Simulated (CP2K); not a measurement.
Crystal: NiMoIrPdW.

```
Ni Mo Pd Ir W
1.0
     2.74008    0.00000    0.00000
     0.00000    2.74008    0.00000
     1.37004   -1.37004    9.71647
Ni Mo Pd Ir W
1 1 1 1 1
Direct
  0.19862 0.80138 0.60276
  0.60922 0.39078 0.78156
  0.79310 0.20690 0.41380
  0.39944 0.60056 0.20112
  0.99565 0.00435 0.00870
```

The cell was built by a generator and needn't be a form met in nature.

Base run:

* Program: CP2K 2026.2
* Functional: RPBE
* Potentials or basis: GTH_POTENTIALS Ni GTH-PBE-q18, Pd GTH-PBE-q18, Ir GTH-PBE-q17, W GTH-PBE-q14; POTENTIAL_UZH Mo GTH-PBE-q14; TZVP-MOLOPT-SR-GTH, TZVP-MOLOPT-PBE-GTH basis
* Density cutoff: 13606 eV
* k mesh: 10 × 10 × 10
* Occupations: fermi-dirac, width 0.05 eV
* Spin: collinear spin, ferromagnetic start
* Starting moments: [1.0, 1.0, 0.0, 0.6, 0.0] μB

Its results: pressure 3.4 GPa.

Problem. After a change of settings the same cell gave: pressure -5.7 GPa. Which change was it?
A. functional from RPBE to r2SCAN
B. functional from RPBE to PBE; density cutoff from 13606 eV to 8163 eV; cutoff of the grids from 1000 Ry to 600 Ry
C. functional from RPBE to LDA
D. functional from RPBE to PBEsol

Solution. A.

Caveats: the potentials were made for another functional, which shifts forces and pressure; the basis of atomic orbitals isn't converged, which shifts pressures, moduli and gaps.

Timing: 5 timed runs behind this (inputs of 5 atoms) took 3.9 to 31 min of wall time each (median 4.6 min), on 5 MPI ranks of Intel Xeon 6975P-C (Granite Rapids). Among them: LDA band structure, 3.9 min; PBEsol band structure, 4.4 min; RPBE band structure, 4.8 min; r2SCAN band structure, 31 min. Each time covers all that its run computed. The hosts were shared, so the times are rough.
